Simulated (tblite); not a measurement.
# GFN2-xTB run of C3H8Si (SMILES CC1C[SiH2]1)

We compute a geometry optimisation of C3H8Si. 

The calculation is run with tblite 0.8.0.

17 further runs of the same task are left out: 17 set aside as unsound or not needed.

## 1. The structure to begin with

The species is C3H8Si (12 atoms), meant as a singlet with charge 0. SMILES: `CC1C[SiH2]1`. The shape is that of a PBE0-D4/def2-TZVP optimisation. The run starts from this shape.

Bond lengths: C1–C2 1.507 Å, C2–C3 1.542 Å, C2–Si4 1.854 Å, C3–Si4 1.850 Å, C1–H5 1.094 Å, C1–H6 1.096 Å, C1–H7 1.092 Å, C2–H8 1.088 Å, C3–H9 1.087 Å, C3–H10 1.085 Å, Si4–H11 1.479 Å, Si4–H12 1.479 Å. Some angles: C1–C2–C3 117.7°, C1–C2–Si4 122.8°, C3–C2–Si4 65.2°, C2–C3–Si4 65.6°, C2–Si4–C3 49.2°, C1–C2–H8 113.8°, C3–C2–H8 113.2°, Si4–C2–H8 115.3°, C2–C1–H5 111.3°, C2–C1–H6 111.2°.

## 2. A geometry optimisation at GFN2-xTB

Input file input.xyz:

```xyz
12

C     -0.836500     1.103100    -0.675400
C     -0.437200     0.093200     0.370000
C      1.056100    -0.002200     0.742700
Si     0.366600    -1.523800    -0.051400
H     -0.178100     1.054900    -1.547500
H     -0.780000     2.123900    -0.281200
H     -1.856600     0.932400    -1.026800
H     -1.097200     0.072000     1.234800
H      1.724400     0.625800     0.159900
H      1.301100    -0.007500     1.800000
H      0.708400    -1.802900    -1.463100
H      0.105900    -2.724000     0.772000
```

Input file run.py:

```python
"""GFN2-xTB geometry optimisation"""
import json
import numpy as np
from tblite.interface import Calculator
from tblite.interface import symbols_to_numbers
from scipy.optimize import minimize

symbols = list(map(str, np.loadtxt("input.xyz", skiprows=2, usecols=0, dtype=str, ndmin=1)))
numbers = np.array(symbols_to_numbers(symbols))
positions = np.loadtxt("input.xyz", skiprows=2, usecols=(1, 2, 3), ndmin=2) / 0.52917721

calc = Calculator("GFN2-xTB", numbers, positions, charge=0, uhf=0)
calc.set("verbosity", 0)
calc.set("accuracy", 0.01)
last, frames, energies, grads = [None], [], [], []

def fun(x):
    calc.update(x.reshape(-1, 3))
    last[0] = calc.singlepoint(last[0])
    return float(last[0].get('energy')), last[0].get('gradient').ravel()

def show(x):
    e, g = fun(x)
    frames.append(x.reshape(-1, 3).tolist())
    energies.append(e)
    grads.append(g.reshape(-1, 3).tolist())
    print(f"{len(energies) - 1:4d} {e:16.9f} {np.abs(g).max():12.3e} {np.linalg.norm(g):12.3e}")

print("step      energy/Eh       max grad     grad norm")
show(positions.ravel())
opt = minimize(fun, positions.ravel(), jac=True, method="BFGS", callback=show, options={"gtol": 3e-05, "maxiter": 500})
print("converged:", opt.success, "-", opt.message)
fun(opt.x)
sp = last[0]
final = opt.x.reshape(-1, 3)
print("final geometry (angstrom)")
for s, p in zip(symbols, final * 0.529177210903):
    print(f"{s:<2} {p[0]:12.6f} {p[1]:12.6f} {p[2]:12.6f}")
print(f"Total energy: {sp.get('energy'):.8f} Eh")
eps = np.atleast_2d(sp.get("orbital-energies")) * 27.211386
occ = np.atleast_2d(sp.get("orbital-occupations"))
filled = occ.sum(axis=0) if eps.shape[0] == 1 else occ[0]
homo = np.nonzero(filled > 0.5)[0].max()
print("  MO   occupation   energy/eV")
for i in range(max(0, homo - 4), min(eps.shape[1], homo + 5)):
    print(f"{i + 1:4d} {filled[i]:10.4f} {eps[0, i]:12.4f}")
mu = sp.get("dipole") * 2.541746
print(f"|mu|: {np.linalg.norm(mu):.4f} D, components " + " ".join(f"{c:.4f}" for c in mu))
q = sp.get("charges")
print("Charges:", " ".join(f"{s}{i + 1}={c:+.4f}" for i, (s, c) in enumerate(zip(symbols, q))))
out = {k: np.asarray(sp.get(k)).tolist() for k in ("energy", "gradient", "charges", "dipole", "orbital-energies", "orbital-occupations")}
out.update(symbols=symbols, positions=(positions * 0.529177210903).tolist(), final=final.tolist(), frames=frames, step_energies=energies, grads=grads, success=bool(opt.success))
json.dump(out, open("results.json", "w"))
```

Launch:

```console
$ python run.py
```

Standard output:

```text
step      energy/Eh       max grad     grad norm
   0    -12.168176096    3.446e-02    4.385e-02
   1    -12.169421851    1.191e-02    1.713e-02
   2    -12.169735748    3.675e-03    8.631e-03
   3    -12.169826928    3.150e-03    6.949e-03
   4    -12.169905987    2.424e-03    6.530e-03
   5    -12.169981216    2.652e-03    5.872e-03
   6    -12.170026664    1.731e-03    4.207e-03
   7    -12.170048054    1.172e-03    2.989e-03
   8    -12.170061765    8.539e-04    2.627e-03
   9    -12.170073437    1.136e-03    2.340e-03
  10    -12.170080721    7.561e-04    1.737e-03
  11    -12.170084599    4.957e-04    1.313e-03
  12    -12.170087412    4.479e-04    1.258e-03
  13    -12.170090289    6.741e-04    1.259e-03
  14    -12.170092577    6.081e-04    9.962e-04
  15    -12.170093757    2.987e-04    6.248e-04
  16    -12.170094268    2.147e-04    4.725e-04
  17    -12.170094631    1.909e-04    4.729e-04
  18    -12.170095071    1.934e-04    5.318e-04
  19    -12.170095625    2.501e-04    5.844e-04
  20    -12.170096215    2.405e-04    5.589e-04
  21    -12.170096680    1.640e-04    4.523e-04
  22    -12.170096973    1.287e-04    3.567e-04
  23    -12.170097170    1.139e-04    3.145e-04
  24    -12.170097335    9.878e-05    2.949e-04
  25    -12.170097478    9.643e-05    2.717e-04
  26    -12.170097597    1.119e-04    2.481e-04
  27    -12.170097701    9.380e-05    2.338e-04
  28    -12.170097794    7.337e-05    2.226e-04
  29    -12.170097876    7.735e-05    2.092e-04
  30    -12.170097950    8.541e-05    2.028e-04
  31    -12.170098024    9.686e-05    2.049e-04
  32    -12.170098098    8.454e-05    1.934e-04
  33    -12.170098153    7.273e-05    1.552e-04
  34    -12.170098187    3.952e-05    1.274e-04
  35    -12.170098215    5.901e-05    1.328e-04
  36    -12.170098253    6.439e-05    1.591e-04
  37    -12.170098301    6.986e-05    1.714e-04
  38    -12.170098344    6.912e-05    1.442e-04
  39    -12.170098373    4.199e-05    1.137e-04
  40    -12.170098394    4.345e-05    1.114e-04
  41    -12.170098418    4.021e-05    1.182e-04
  42    -12.170098440    3.490e-05    1.069e-04
  43    -12.170098456    2.781e-05    8.409e-05
converged: True - Optimization terminated successfully.
final geometry (angstrom)
C     -0.830159     1.099330    -0.673481
C     -0.436439     0.085346     0.372568
C      1.053153    -0.005175     0.733864
Si     0.372124    -1.562758    -0.072068
H     -0.164463     1.044239    -1.532317
H     -0.776932     2.110780    -0.267545
H     -1.848781     0.927021    -1.018141
H     -1.098375     0.112021     1.232717
H      1.706206     0.648211     0.171437
H      1.293378     0.010880     1.787988
H      0.701450    -1.806089    -1.464806
H      0.105738    -2.718906     0.763785
Total energy: -12.17009846 Eh
  MO   occupation   energy/eV
   8     2.0000     -12.0970
   9     2.0000     -11.7313
  10     2.0000     -11.6693
  11     2.0000     -10.6264
  12     2.0000      -9.2367
  13     0.0000      -5.3908
  14     0.0000      -4.4645
  15     0.0000      -3.6789
  16     0.0000      -3.0840
|mu|: 0.6322 D, components 0.0390 -0.5637 -0.2837
Charges: C1=-0.0957 C2=-0.1058 C3=-0.1552 Si4=+0.3967 H5=+0.0250 H6=+0.0303 H7=+0.0239 H8=+0.0081 H9=+0.0192 H10=+0.0157 H11=-0.0785 H12=-0.0836
```

Wall time 2.6 s (1 thread of Intel Xeon at 2.70GHz, shared host).

Steps, from the record of the run:

```tsv
step	energy from the first frame kept (eV)	largest force (eV/Å)
0	0.0000	1.9302
2	-0.0424	0.2498
4	-0.0471	0.1420
6	-0.0504	0.1131
8	-0.0513	0.0601
10	-0.0518	0.0424
12	-0.0520	0.0264
14	-0.0522	0.0330
16	-0.0522	0.0111
18	-0.0522	0.0137
20	-0.0522	0.0152
22	-0.0523	0.0076
24	-0.0523	0.0055
26	-0.0523	0.0059
28	-0.0523	0.0046
30	-0.0523	0.0046
32	-0.0523	0.0046
34	-0.0523	0.0026
36	-0.0523	0.0034
38	-0.0523	0.0037
40	-0.0523	0.0026
42	-0.0523	0.0025
43	-0.0523	0.0018
```

After the run. Bond lengths: C1–C2 1.509 Å, C2–C3 1.535 Å, C2–Si4 1.889 Å, C3–Si4 1.881 Å, C1–H5 1.088 Å, C1–H6 1.091 Å, C1–H7 1.089 Å, C2–H8 1.086 Å, C3–H9 1.082 Å, C3–H10 1.081 Å, Si4–H11 1.452 Å, Si4–H12 1.451 Å. Some angles: C1–C2–C3 117.1°, C1–C2–Si4 122.3°, C3–C2–Si4 65.7°, C2–C3–Si4 66.2°, C2–Si4–C3 48.1°, C1–C2–H8 111.9°, C3–C2–H8 114.0°, Si4–C2–H8 118.0°, C2–C1–H5 110.7°, C2–C1–H6 110.6°.

## 3. Outcome

Level: GFN2-xTB.

| quantity | value |
| --- | --- |
| total energy at the end | -12.17010 Eh |
| dipole moment | 0.63 D |
| HOMO energy | -9.24 eV |
| LUMO energy | -5.39 eV |
| HOMO–LUMO gap | 3.85 eV |

What this shows: At the final geometry: Bond lengths: C1–C2 1.509 Å, C2–C3 1.535 Å, C2–Si4 1.889 Å, C3–Si4 1.881 Å, C1–H5 1.088 Å, C1–H6 1.091 Å, C1–H7 1.089 Å, C2–H8 1.086 Å, C3–H9 1.082 Å, C3–H10 1.081 Å, Si4–H11 1.452 Å, Si4–H12 1.451 Å. Some angles: C1–C2–C3 117.1°, C1–C2–Si4 122.3°, C3–C2–Si4 65.7°, C2–C3–Si4 66.2°, C2–Si4–C3 48.1°, C1–C2–H8 111.9°, C3–C2–H8 114.0°, Si4–C2–H8 118.0°, C2–C1–H5 110.7°, C2–C1–H6 110.6°. The optimisation took 43 steps and changed the energy by -0.052 eV. Mulliken charges run from -0.16 on C3 to +0.40 on Si4.
